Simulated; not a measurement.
**SiS2: field gradients under deformation**

Program: an electronic-structure code. Level of theory: DFT, PBE, plane-wave PAW, default files, scalar-relativistic. These are calculated values, not measurements.

### 1 The system as given

The structure is monoclinic, space group P2_1/c (No. 14). The conventional cell has a = 6.424 Å, b = 7.947 Å, c = 5.880 Å, α = 90.00°, β = 104.07°, γ = 90.00°. Si (site symmetry 1) has 4 S at 2.14 to 2.15 Å as nearest neighbours. S (site symmetry 1) has 2 Si at 2.15 Å as nearest neighbours. S (site symmetry 1) is surrounded by 2 Si at 2.14 to 2.15 Å.

Structure file:

```xyz
12
Lattice="6.4240 0.0000 0.0000 0.0000 7.9469 0.0000 -1.4298 0.0000 5.7031" Properties=species:S:1:pos:R:3 pbc="T T T"
Si   -0.1201    2.8967    3.4992
Si    4.3994    6.8701    5.0554
Si    5.1143    5.0502    2.2039
Si    0.5948    1.0767    0.6476
S     0.6940    4.8062    2.9331
S     3.5853    0.8328    5.6215
S     4.3002    3.1407    2.7700
S     1.4089    7.1141    0.0815
S     0.8828    1.1497    2.7786
S     4.8263    5.1231    0.0729
S     4.1114    6.7972    2.9245
S     0.1679    2.8238    5.6301
```

The earlier run gave: gap on the mesh 3.21 eV, largest force 0.013 eV/Å, pressure 0.9 GPa.

Site by site (atoms counted from 1):

```tsv
site	atoms	first shell	V_zz (10²¹ V/m²)	η	C_Q (MHz)
Si	1, 2, 3, 4	4 S at 2.14–2.15 Å	0.73	0.58	–
S5	5, 6, 7, 8	2 Si at 2.15 Å, angle 81°	-13.39	0.62	22.5 (³³S)
S9	9, 10, 11, 12	2 Si at 2.14–2.15 Å, angle 107°	-14.17	0.71	23.8 (³³S)
```

V_zz is the principal component of the electric field gradient with the largest magnitude, η = (V_xx − V_yy)/V_zz and C_Q = eQV_zz/h. Nuclear quadrupole moments: year-2017 set (Pyykkö). A dash under C_Q marks elements without a common quadrupolar isotope.

### 2 Atom 3 (Si) moved by 0.05 Å

Contents of input.yaml:

```yaml
crystal:
  lattice:
    - [6.4239786121, 0.0, 0.0]
    - [0.0, 7.94685621, 0.0]
    - [-1.4298059042, 0.0, 5.7030704257]
  atoms:
    - { symbol: Si, position: [0.1178660765, 0.3645091119, 0.6135592889] }
    - { symbol: Si, position: [0.8821339235, 0.8645091119, 0.8864407111] }
    - { symbol: Si, position: [0.8840852695, 0.6354908881, 0.3952079183] }
    - { symbol: Si, position: [0.1178660765, 0.1354908881, 0.1135592889] }
    - { symbol: S, position: [0.2224968161, 0.6047911047, 0.514294805] }
    - { symbol: S, position: [0.7775031839, 0.1047911047, 0.985705195] }
    - { symbol: S, position: [0.7775031839, 0.3952088953, 0.485705195] }
    - { symbol: S, position: [0.2224968161, 0.8952088953, 0.014294805] }
    - { symbol: S, position: [0.2458593321, 0.1446697029, 0.4872125] }
    - { symbol: S, position: [0.7541406679, 0.6446697029, 0.0127875] }
    - { symbol: S, position: [0.7541406679, 0.8553302971, 0.5127875] }
    - { symbol: S, position: [0.2458593321, 0.3553302971, 0.9872125] }
kpoints:
  mp_grid: { grid: [5, 4, 5] }
scf:
  occupations: { method: fermi_dirac, width: 0.02 }
hamiltonian:
  xc: pbe
  pseudopotentials: { kind: paw }
output:
  forces: true
  stress: true
  populations: true
  efg: { quadrupole_moments_barn: { S: -0.0694 }, contact_densities: true }
```

Launch:

```sh
$ dft run input.yaml --threads 1 --pin off --max-ram 3072MiB --backend cpu --events-out ev --progress --plain --runs-dir out
```

Q: Estimate wall time and peak memory on 1 thread of an x86-64 CPU, shared host.

About 52 s, with a peak of 0.79 GiB.
